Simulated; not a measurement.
# O started on an Al site and Al started in the widest void in spinel ZnAl2O4, 57 atoms, charge 0, part 2 of 2

unnamed code, PAW.

## 3. HSE06 on the final geometry

File in.yaml:

```yaml
crystal:
  lattice:
    - [8.090807, 0.000000, 0.000000]
    - [0.000000, 8.090807, 0.000000]
    - [0.000000, 0.000000, 8.090807]
  atoms:
    - { symbol: Zn, position: [0.875046, 0.369618, 0.375528] }
    - { symbol: Zn, position: [0.348504, 0.888763, 0.343537] }
    - { symbol: Zn, position: [0.380450, 0.369605, 0.870113] }
    - { symbol: Zn, position: [0.123898, 0.118658, 0.119032] }
    - { symbol: Zn, position: [0.881909, 0.873960, 0.877034] }
    - { symbol: Zn, position: [0.628021, 0.616427, 0.132692] }
    - { symbol: Zn, position: [0.629192, 0.113815, 0.624222] }
    - { symbol: Zn, position: [0.137759, 0.616498, 0.623123] }
    - { symbol: Al, position: [0.503728, 0.995576, 0.002501] }
    - { symbol: Al, position: [0.751841, 0.244383, 0.998099] }
    - { symbol: Al, position: [0.756405, 0.994785, 0.251456] }
    - { symbol: Al, position: [0.000220, 0.493045, 0.995280] }
    - { symbol: Al, position: [0.250223, 0.740480, 0.995687] }
    - { symbol: Al, position: [0.007420, 0.995522, 0.498830] }
    - { symbol: Al, position: [0.250449, 0.240582, 0.497303] }
    - { symbol: Al, position: [0.249186, 0.486718, 0.244246] }
    - { symbol: Al, position: [0.502265, 0.240639, 0.245558] }
    - { symbol: Al, position: [0.768983, 0.748547, 0.506121] }
    - { symbol: Al, position: [0.256382, 0.994832, 0.751529] }
    - { symbol: Al, position: [0.753100, 0.494857, 0.748126] }
    - { symbol: Al, position: [0.000608, 0.740455, 0.245254] }
    - { symbol: Al, position: [0.003034, 0.244372, 0.746918] }
    - { symbol: Al, position: [0.511161, 0.748648, 0.763969] }
    - { symbol: Al, position: [0.498493, 0.480828, 0.493680] }
    - { symbol: O, position: [0.518984, 0.008635, 0.234721] }
    - { symbol: O, position: [0.739330, 0.229595, 0.235132] }
    - { symbol: O, position: [0.517070, 0.230312, 0.011118] }
    - { symbol: O, position: [0.740753, 0.008588, 0.015588] }
    - { symbol: O, position: [0.012988, 0.503920, 0.231766] }
    - { symbol: O, position: [0.229862, 0.723405, 0.224925] }
    - { symbol: O, position: [0.014030, 0.726883, 0.009084] }
    - { symbol: O, position: [0.236727, 0.503914, 0.008078] }
    - { symbol: O, position: [0.020520, 0.008555, 0.735863] }
    - { symbol: O, position: [0.240027, 0.229617, 0.734407] }
    - { symbol: O, position: [0.015973, 0.230251, 0.512144] }
    - { symbol: O, position: [0.239635, 0.008654, 0.514051] }
    - { symbol: O, position: [0.449711, 0.695924, 0.446203] }
    - { symbol: O, position: [0.265259, 0.249870, 0.260256] }
    - { symbol: O, position: [0.484925, 0.467375, 0.254249] }
    - { symbol: O, position: [0.488962, 0.251403, 0.484051] }
    - { symbol: O, position: [0.259000, 0.467239, 0.479890] }
    - { symbol: O, position: [0.515243, 0.515523, 0.728007] }
    - { symbol: O, position: [0.749227, 0.727868, 0.744214] }
    - { symbol: O, position: [0.549669, 0.801828, 0.544611] }
    - { symbol: O, position: [0.732840, 0.515535, 0.510247] }
    - { symbol: O, position: [0.767701, 0.758769, 0.267874] }
    - { symbol: O, position: [0.992448, 0.977146, 0.261043] }
    - { symbol: O, position: [0.997259, 0.756875, 0.484900] }
    - { symbol: O, position: [0.780105, 0.987010, 0.486406] }
    - { symbol: O, position: [0.765642, 0.259462, 0.760707] }
    - { symbol: O, position: [0.989320, 0.479451, 0.759106] }
    - { symbol: O, position: [0.986988, 0.257495, 0.982074] }
    - { symbol: O, position: [0.764043, 0.479448, 0.984346] }
    - { symbol: O, position: [0.272883, 0.758798, 0.762853] }
    - { symbol: O, position: [0.491319, 0.987118, 0.775244] }
    - { symbol: O, position: [0.489874, 0.756884, 0.992304] }
    - { symbol: O, position: [0.265976, 0.977155, 0.987599] }
  symmetry: { detect: false }
kpoints:
  mp_grid: { grid: [1, 1, 1], shift: [0.25, 0.25, 0.25] }
hamiltonian:
  xc: hse06
scf:
  occupations: { method: fermi_dirac, width: 0.01 }
output:
  forces: true
  eigenvalues: true
  populations: true
  eigenstates: { kpoints: [[0.25, 0.25, 0.25]], e_range: [-6.0, 6.0], localisation: true }
```

The run is started by

```sh
$ dft run in.yaml --threads 8 --pin off --max-ram 13300MiB --runs-dir r --events-out ev --progress --plain
```

Standard output:

```text
Pseudopotentials: kind: paw
Functional definition: HSE06
  parameter a = 0.25
  parameter omega = 0.11/bohr
  exchange = pbe_x - a*pbe_x_sr(omega) + a*exact_x_sr(omega)
  correlation = pbe_c
Crystal: 57 atoms, lattice volume = 529.634 Å³
Basis set: ecut = 420 eV, 10395 PW (Γ), exchange–correlation on 120×120×120 points (8 copies of the dense FFT grid, shifted against one another)
Bands: 228, of which v1, the nominal top of the filled ones, is band 171 counted from 1 (170 counted from 0)
Symmetry: 1 space group operations
k-points: 1
Non-local potential: Zn, projectors of the file, l = 0: 2, l = 1: 2, l = 2: 3, l = 3: 1
Non-local potential: Al, projectors of the file, l = 0: 2, l = 1: 2, l = 2: 1
Non-local potential: O, projectors of the file, l = 0: 2, l = 1: 2, l = 2: 1
PAW form: soft (Blöchl's): semilocal exchange-correlation on the pseudo side does not see the compensation charge
PAW frozen core: Zn, regenerated for the run's functional, and the local potential with it (the file was generated under x = pbe(κ = 0.804, μ = 0.2195149727645171), c = pbe(β = 0.06672455060314922))
PAW frozen core: Al, regenerated for the run's functional, and the local potential with it (the file was generated under x = pbe(κ = 0.804, μ = 0.2195149727645171), c = pbe(β = 0.06672455060314922))
PAW frozen core: O, regenerated for the run's functional, and the local potential with it (the file was generated under x = pbe(κ = 0.804, μ = 0.2195149727645171), c = pbe(β = 0.06672455060314922))
PAW one-centre angular grid: Zn, 590 points (default); XC on 64 Gauss nodes
PAW one-centre angular grid: Al, 110 points (default); XC on 64 Gauss nodes
PAW one-centre angular grid: O, 110 points (default); XC on 96 Gauss nodes
Initial density: superposition of atomic densities (neutral atoms: chi_scale 0, normalization atom), corrected by the library's trained network
Initial wavefunctions: pseudopotential atomic-orbital guess
Functional: x = pbe(κ = 0.804, μ = 0.2195149727645171), c = pbe(β = 0.06672455060314922), warm-up for x = pbe(κ = 0.804, μ = 0.2195149727645171) + 0.25 (exact − pbe) at short range (hse, ω = 0.20786987370883472 Å⁻¹), c = pbe(β = 0.06672455060314922); HSE06 as pw.x's `hse` composes it (authors' and Libxc's form: `xc: wpbeh`)
SCF iter   1: F=—  HF=-53938.363699 eV  |F-HF|=—  |Δ(HF+E_count)|=         —  Δρ=2.70e-3  dr2=3.04e-2  ethr=1.77e-3  ⟨swp⟩=12.0  Hψ=1267  notcnv=0
preconditioner: auto → none  [insulator: Δε(μ)=4.452 eV  Ē_g=15.949 eV  σ=0.010 eV  W_gap=1.00  n_scr=146 (ndim 8)  ℏωp=29.8 eV  f_vac=0.000  D(μ)=0.00/eV (n_scr^D=0)]
SCF iter   2: F=—  HF=-53938.367192 eV  |F-HF|=—  |Δ(HF+E_count)|=   3.49e-3  Δρ=1.18e-3  dr2=3.99e-3  ethr=8.89e-6  ⟨swp⟩=8.0  Hψ=767  notcnv=0
SCF iter   3: F=-53938.367796 eV  HF=-53938.367835 eV  |F-HF|=3.91e-5  |Δ(HF+E_count)|=   6.43e-4  Δρ=5.20e-4  dr2=6.94e-4  ethr=1.17e-6  ⟨swp⟩=5.0  Hψ=608  notcnv=0
SCF 1 stopped early in 3 iterations: F = -53938.367796 eV  dr2 = 6.94e-4
Initial density: handed on by an earlier stage of this run
Initial wavefunctions: those handed on with the density
Functional: x = pbe(κ = 0.804, μ = 0.2195149727645171) + 0.25 (exact − pbe) at short range (hse, ω = 0.20786987370883472 Å⁻¹), c = pbe(β = 0.06672455060314922); HSE06 as pw.x's `hse` composes it (authors' and Libxc's form: `xc: wpbeh`)
Exchange kernel: α = 0.2500, screened, ω = 0.2079 Å⁻¹, Wigner–Seitz truncation, v(0) = 785.7326 eV·Å³, q-mesh 1×1×1, nearest image of the exchange supercell L = 8.09 Å, pair-density grid 40×40×40, without the augmentation charges, whose exchange is taken in its separable form (sized by the pseudopotential files, 54×54×54 at the most)
Frozen-core exchange: fock
SCF iter   1: F=—  HF=-53943.461082 eV  |F-HF|=—  |Δ(HF+E_count)|=         —  Δρ=1.68e-2  dr2=7.80e-1  ethr=2.03e-6  ⟨swp⟩=11.0  Hψ=1217  notcnv=0
preconditioner: auto → none  [insulator: Δε(μ)=6.438 eV  Ē_g=18.728 eV  σ=0.010 eV  W_gap=1.00  n_scr=146 (ndim 8)  ℏωp=29.8 eV  f_vac=0.000  D(μ)=0.00/eV (n_scr^D=0)]
SCF iter   2: F=—  HF=-53943.211921 eV  |F-HF|=—  |Δ(HF+E_count)|=   2.49e-1  Δρ=4.04e-3  dr2=6.15e-2  ethr=2.03e-6  ⟨swp⟩=5.0  Hψ=897  notcnv=0
SCF iter   3: F=—  HF=-53943.323029 eV  |F-HF|=—  |Δ(HF+E_count)|=   1.11e-1  Δρ=4.19e-3  dr2=4.25e-2  ethr=2.03e-6  ⟨swp⟩=5.0  Hψ=887  notcnv=0
SCF iter   4: F=—  HF=-53943.313683 eV  |F-HF|=—  |Δ(HF+E_count)|=   9.35e-3  Δρ=1.54e-3  dr2=7.39e-3  ethr=2.03e-6  ⟨swp⟩=4.0  Hψ=551  notcnv=0
iter 5 solved again at ethr=4.90e-8 eV; its pass at ethr=1.46e-6 eV (dr2=1.67e-4 eV) is discarded
SCF iter   5: F=—  HF=-53943.312721 eV  |F-HF|=—  |Δ(HF+E_count)|=   9.62e-4  Δρ=2.00e-4  dr2=6.29e-4  ethr=4.90e-8  ⟨swp⟩=4.0  Hψ=1051  notcnv=0
SCF iter   6: F=—  HF=-53943.318660 eV  |F-HF|=—  |Δ(HF+E_count)|=   5.94e-3  Δρ=5.28e-4  dr2=7.66e-4  ethr=4.90e-8  ⟨swp⟩=5.0  Hψ=830  notcnv=0
SCF iter   7: F=-53943.318225 eV  HF=-53943.318227 eV  |F-HF|=1.38e-6  |Δ(HF+E_count)|=   4.34e-4  Δρ=4.98e-5  dr2=1.11e-5  ethr=4.90e-8  ⟨swp⟩=4.0  Hψ=657  notcnv=0
SCF 2 stopped early in 7 iterations: F = -53943.318225 eV  dr2 = 1.11e-5
  Residual-converged pass: ⟨swp⟩=4.0  Hψ=571  notcnv=0  max |occ|·‖R‖ = 5.3e-6 eV (tolerance 6.7e-6 eV)  dr2=1.11e-5  dr2_onsite=1.60e-6  max |Δocc| = 0.0e0
hybrid outer 1: dexx = +1.571e-1 eV, tail = 3.39e-4 eV
SCF iter   1: F=—  HF=-53943.313335 eV  |F-HF|=—  |Δ(HF+E_count)|=         —  Δρ=5.47e-5  dr2=1.72e-5  ethr=4.96e-7  ⟨swp⟩=7.0  Hψ=574  notcnv=0
preconditioner: auto → none  [insulator: Δε(μ)=6.489 eV  Ē_g=18.616 eV  σ=0.010 eV  W_gap=1.00  n_scr=146 (ndim 8)  ℏωp=29.8 eV  f_vac=0.000  D(μ)=0.00/eV (n_scr^D=0)]
SCF iter   2: F=—  HF=-53943.313339 eV  |F-HF|=—  |Δ(HF+E_count)|=   3.91e-6  Δρ=2.43e-5  dr2=2.40e-6  ethr=4.37e-9  ⟨swp⟩=4.0  Hψ=648  notcnv=0
SCF iter   3: F=—  HF=-53943.313344 eV  |F-HF|=—  |Δ(HF+E_count)|=   4.93e-6  Δρ=1.24e-5  dr2=4.01e-7  ethr=5.41e-10  ⟨swp⟩=6.0  Hψ=618  notcnv=0
SCF iter   4: F=—  HF=-53943.313344 eV  |F-HF|=—  |Δ(HF+E_count)|=   7.85e-9  Δρ=5.03e-6  dr2=8.02e-8  ethr=1.07e-10  ⟨swp⟩=3.0  Hψ=454  notcnv=0
SCF iter   5: F=—  HF=-53943.313344 eV  |F-HF|=—  |Δ(HF+E_count)|=   2.09e-7  Δρ=4.53e-6  dr2=9.02e-8  ethr=1.29e-11  ⟨swp⟩=8.0  Hψ=694  notcnv=0
SCF iter   6: F=-53943.313344 eV  HF=-53943.313344 eV  |F-HF|=6.07e-9  |Δ(HF+E_count)|=   1.99e-8  Δρ=1.16e-6  dr2=6.46e-9  ethr=1.29e-11  ⟨swp⟩=4.0  Hψ=481  notcnv=0
SCF 3 converged in 6 iterations: F = -53943.313344 eV  dr2 = 6.46e-9
  Residual-converged pass: ⟨swp⟩=3.0  Hψ=404  notcnv=0  max |occ|·‖R‖ = 2.2e-6 eV (tolerance 2.4e-6 eV)  dr2=6.58e-9  dr2_onsite=1.29e-9  max |Δocc| = 0.0e0
hybrid outer 2: dexx = +5.504e-6 eV, tail = 6.63e-8 eV, Δε = 1.62e-3 eV (about 2.86e-5 eV left of the loop's levels), ΔF = 8.59e-3 eV/Å (tail 1.10e-3)
SCF iter   1: F=—  HF=-53943.313344 eV  |F-HF|=—  |Δ(HF+E_count)|=         —  Δρ=1.62e-6  dr2=8.54e-9  ethr=9.70e-11  ⟨swp⟩=12.0  Hψ=679  notcnv=0
SCF iter   2: F=-53943.313344 eV  HF=-53943.313344 eV  |F-HF|=9.75e-10  |Δ(HF+E_count)|=   2.30e-9  Δρ=6.69e-7  dr2=1.68e-9  ethr=2.55e-12 (applied; sched 2.44e-12)  ⟨swp⟩=4.0  Hψ=543  notcnv=0
SCF 4 converged in 2 iterations: F = -53943.313344 eV  dr2 = 1.68e-9
  Residual-converged pass: ⟨swp⟩=2.0  Hψ=399  notcnv=0  max |occ|·‖R‖ = 7.7e-7 eV (tolerance 2.8e-6 eV)  dr2=1.72e-9  dr2_onsite=1.06e-10  max |Δocc| = 0.0e0
[... from here the SCF cycle lines were not kept, up to the last twenty ...]
hybrid outer 3: dexx = +1.700e-9 eV, tail = 3.59e-9 eV, Δε = 4.71e-5 eV (about 1.42e-5 eV left of the loop's levels), ΔF = 1.20e-4 eV/Å (tail 1.84e-4)
NSCF: frozen V_eff on 1 k-points
hybrid SCF converged: 3 outer / 15 inner (+3 warm-up), last move |dexx| = 1.70e-9 eV, tail = 3.59e-9 eV
Stability not checked: this state was not tested for a lower state beside it, because the functional holds exact exchange (a hybrid, or Hartree-Fock), whose exchange loop this test does not read (fock_operator; see scf.lower_state_search)
Free energy (F): -53943.313344 eV
Harris-Foulkes:  -53943.313344 eV  (|F-HF|=9.75e-10)
Internal energy: -53943.313344 eV  (E = F + TS)
E sigma→0 (E₀):  -53943.313344 eV
Fermi energy:    10.025890 eV
--- Per-component energies (eV) ---
  E_band       = -46.353389
  E_kinetic    = 7406.195889
  E_local      = -25010.292227  (includes V_loc(G=0)·N_el)
  E_nonlocal   = 6683.817766
  E_hartree    = 10093.058555
  E_xc         = -3376.921524
  E_vxc        = -3231.745262  (∫ρ·V_xc dr)
  E_exx        = -1057.289231  (= α·E_x^exact, valence–valence)
  E_paw        = -27183.889275  (= ΣΔE_a)
  E_vpaw       = -3965.947814  (= ΣTr[D̂ρ^β])
  E_aug_tail   = 0.079204  (compensation charges beyond the density's cutoff)
  E_ewald      = -21501.600492
  E_core_change = 3.527989  (= ΣΔE_core)
  E_smearing   = -0.000000  (= −TS)
  E_closure    = 0.000001  (closes the sum)
  Σ components = -53943.313344   (vs F -53943.313344, Δ=7.28e-12)
--- Forces (eV/Å), atoms counted from 1 ---
  atom   1  Zn     0.01799339    -0.00290443     0.00164110
  atom   2  Zn     0.05029688    -0.03865474     0.05246496
  atom   3  Zn     0.00306792    -0.00109238     0.01853421
  atom   4  Zn    -0.02444606     0.03485927    -0.02704980
  atom   5  Zn     0.00467797    -0.01222383     0.00190480
  atom   6  Zn    -0.01061186     0.00811434    -0.01419011
  atom   7  Zn    -0.01375663    -0.00921750    -0.01018474
  atom   8  Zn    -0.01266346     0.00690256    -0.01427359
  atom   9  Al     0.02443906     0.01616817    -0.03526804
  atom  10  Al     0.00431288     0.00587654     0.00492925
  atom  11  Al     0.00031550     0.00621734    -0.00517741
  atom  12  Al     0.00257783    -0.00255744     0.00126150
  atom  13  Al    -0.00974897    -0.01681900     0.03013216
  atom  14  Al    -0.03910015     0.01861894     0.02343528
  atom  15  Al    -0.02121842     0.03604582     0.00993577
  atom  16  Al     0.00065002     0.01489832     0.00057579
  atom  17  Al     0.01083955     0.03538461    -0.01986439
  atom  18  Al     0.00947652     0.05853835    -0.02716703
  atom  19  Al    -0.00519443     0.00154473    -0.00099936
  atom  20  Al     0.03457001     0.01932073     0.03853745
  atom  21  Al     0.03200141    -0.01399543    -0.01077920
  atom  22  Al     0.00332178     0.00643170     0.00420194
  atom  23  Al    -0.03048499     0.05744550     0.01690830
  atom  24  Al    -0.06374963    -0.01358675    -0.06296638
  atom  25  O      0.10073486     0.14850906    -0.16123931
  atom  26  O     -0.10691693    -0.11572807    -0.11339882
  atom  27  O      0.12438625    -0.14738123     0.13658125
  atom  28  O     -0.11753006     0.12370059     0.11836252
  atom  29  O      0.11025266     0.11484316    -0.12790654
  atom  30  O     -0.13634586    -0.07482434    -0.13870927
  atom  31  O      0.12405293    -0.12652918     0.12501686
  atom  32  O     -0.12875658     0.11564750     0.11118696
  atom  33  O      0.11839927     0.12494783    -0.11875594
  atom  34  O     -0.11246444    -0.11732116    -0.10730016
  atom  35  O      0.13831484    -0.14762218     0.12380366
  atom  36  O     -0.16206171     0.14828991     0.10078010
  atom  37  O      0.52389717     0.32395697     0.50907414
  atom  38  O      0.10645252     0.08221146     0.10815829
  atom  39  O     -0.10701935    -0.18423542     0.12812546
  atom  40  O     -0.10695596     0.18591751    -0.10550081
  atom  41  O      0.12700771    -0.18680132    -0.10183296
  atom  42  O      0.10759875     0.11609517    -0.12174599
  atom  43  O     -0.12479249    -0.14026896    -0.12356499
  atom  44  O     -0.36746569    -0.58038274    -0.35574148
  atom  45  O     -0.12150039     0.11714398     0.10689709
  atom  46  O      0.15961348     0.11735150     0.11016510
  atom  47  O     -0.09187434    -0.11093286     0.11110522
  atom  48  O     -0.18498741     0.11296987    -0.10081288
  atom  49  O      0.19032225    -0.11646188    -0.12373512
  atom  50  O      0.10248492     0.12533533     0.10115730
  atom  51  O     -0.12593958    -0.13247308     0.12614942
  atom  52  O     -0.12816228     0.12806779    -0.12892403
  atom  53  O      0.12875092    -0.13262745    -0.12436262
  atom  54  O      0.10598560     0.12108632     0.15849745
  atom  55  O     -0.12278548    -0.11755546     0.18193721
  atom  56  O     -0.10020882     0.11752340    -0.18604449
  atom  57  O      0.10993014    -0.10798804    -0.09385314
  max |Σ_I F_I| component: 2.21e-4 eV/Å
--- Band table (eV) ---
  k-point 0: bands = ["-16.9180", "-14.0716", "-13.7520", "-13.7261", "-13.5445", "-13.2151", "-13.2001", "-13.0900", "-12.8411", "-12.4344", "-12.4237", "-12.3730", "-12.2506", "-12.2088", "-12.1455", "-12.1399", "-12.0820", "-12.0629", "-12.0318", "-12.0276", "-11.9397", "-11.9171", "-11.9051", "-11.8470", "-11.7990", "-11.7716", "-11.7483", "-11.7439", "-11.7270", "-11.6974", "-11.6766", "-11.6723", "-9.4211", "-1.0272", "-0.4950", "-0.3477", "-0.2924", "-0.2100", "-0.2086", "-0.1439", "-0.1079", "-0.1005", "-0.0588", "0.0122", "0.0885", "0.1402", "0.1422", "0.2065", "0.2353", "0.3082", "0.3245", "0.3705", "0.4541", "0.4688", "0.4901", "0.6341", "0.6642", "0.6848", "0.6903", "0.7628", "0.7913", "0.8055", "0.8690", "0.8999", "0.9092", "0.9148", "0.9420", "0.9464", "0.9713", "1.0103", "1.0567", "1.0746", "1.1068", "1.1347", "1.1418", "1.2025", "1.2389", "1.2696", "1.2892", "1.3232", "1.3867", "1.4309", "1.4644", "1.5064", "1.5153", "1.6056", "1.6650", "1.6948", "1.7153", "1.7780", "1.8905", "1.9094", "2.0451", "2.0941", "2.1718", "2.2093", "2.2878", "2.3297", "2.3872", "2.5344", "2.5806", "2.6448", "2.6494", "2.8069", "2.8442", "2.8937", "2.9562", "2.9990", "3.0224", "3.1275", "3.2463", "3.3541", "3.4309", "3.4587", "3.5106", "3.5271", "3.5500", "3.6307", "3.6544", "3.7790", "3.9311", "3.9325", "4.0217", "4.0314", "4.1314", "4.1617", "4.2628", "4.3025", "4.3129", "4.3933", "4.4224", "4.5277", "4.5426", "4.6984", "4.7185", "4.7253", "4.7757", "4.7771", "4.8174", "4.8750", "4.9008", "4.9187", "4.9888", "5.0171", "5.0776", "5.0884", "5.1200", "5.1225", "5.1393", "5.1915", "5.1990", "5.2149", "5.3322", "5.3659", "5.3880", "5.4353", "5.5720", "5.6120", "5.6933", "5.7127", "5.7405", "5.7523", "5.7740", "5.8343", "5.9341", "5.9379", "6.0158", "6.1640", "6.2541", "6.7167", "6.7815", "13.2702", "14.6586", "14.7028", "14.7582", "15.0352", "15.3690", "15.5605", "15.6313", "15.7925", "16.4876", "16.6498", "16.6538", "16.7237", "16.8168", "17.0045", "17.2645", "17.2972", "17.4827", "17.5087", "17.6839", "17.8305", "17.9771", "18.0893", "18.1884", "18.5890", "18.7041", "18.7960", "18.8005", "18.9432", "18.9497", "19.0259", "19.2822", "19.3515", "19.4454", "19.5225", "19.6002", "19.7132", "19.7351", "19.8644", "19.9283", "19.9831", "20.0603", "20.2176", "20.2542", "20.3475", "20.4497", "20.5577", "20.5637", "20.7135", "20.7739", "20.8297", "20.8537", "20.9022", "20.9699", "20.9844", "21.0779", "21.1464"]
--- Löwdin populations: 57 sites ---
  site symbol       q [e]
     0     Zn     10.4440
     1     Zn     10.4191
     2     Zn     10.4440
     3     Zn     10.4464
     4     Zn     10.4407
     5     Zn     10.4414
     6     Zn     10.4393
     7     Zn     10.4413
     8     Al      1.7442
     9     Al      1.7396
    10     Al      1.7299
    11     Al      1.7402
    12     Al      1.7428
    13     Al      1.7442
    14     Al      1.7394
    15     Al      1.7290
    16     Al      1.7394
    17     Al      1.7231
    18     Al      1.7299
    19     Al      1.7373
    20     Al      1.7427
    21     Al      1.7396
    22     Al      1.7227
    23     Al      1.7389
    24      O      6.9315
    25      O      6.9367
    26      O      6.9359
    27      O      6.9354
    28      O      6.9355
    29      O      6.9347
    30      O      6.9398
    31      O      6.9355
    32      O      6.9354
    33      O      6.9367
    34      O      6.9359
    35      O      6.9315
    36      O      6.5400
    37      O      6.9410
    38      O      6.9351
    39      O      6.9342
    40      O      6.9351
    41      O      6.9202
    42      O      6.9399
    43      O      6.4695
    44      O      6.9201
    45      O      6.9304
    46      O      6.9397
    47      O      6.9341
    48      O      6.9347
    49      O      6.9346
    50      O      6.9324
    51      O      6.9349
    52      O      6.9324
    53      O      6.9303
    54      O      6.9347
    55      O      6.9342
    56      O      6.9397
  spilling = 0.007980 (of n_electrons = 342.000000)
```

Run time: 44 s. Hardware: 8 threads of AMD EPYC 9R45, shared host; peak memory 2.6 GiB.

Spacing of the frontier levels at the single k point (¼, ¼, ¼): 6.49 eV (6.782 to 13.270 eV).

The states next to the gap (eigenstates.tsv), from the top filled level:

| level (eV) | spin | filling | atoms sharing it | main element | its share | largest atom |
| --- | --- | --- | --- | --- | --- | --- |
| -0.53 | both | 2.00 | 36.5 | O | 0.84 | – |
| -0.06 | both | 2.00 | 6.4 | O | 0.87 | O44 (0.27) |
| 0.00 | both | 2.00 | 3.9 | O | 0.93 | O37 (0.45) |
| 6.49 | both | 0.00 | 46.7 | O | 0.59 | – |

The largest force by HSE06 is 0.80 eV/Å, on O37: the geometry is not this level's minimum.

## 4. Outcome

What follows sums up all 2 parts.

| level | time | top filled to lowest empty (eV) |
| --- | --- | --- |
| PBEsol, relaxation | 35 s (8 CPU threads) | 4.36 |
| HSE06 | 44 s (8 CPU threads) | 6.49 |

```
     quantity                               value
   relaxation  16 recorded steps, 18.71 eV gained
largest shift                       1.78 Å (Al24)
```

Relaxation gains 18.71 eV, with shifts up to 1.78 Å (Al24). At the same k points, PBEsol gives a spacing 2.13 eV smaller than the 6.49 eV of HSE06. In a defect cell this spacing can involve defect levels, so it need not be the gap.
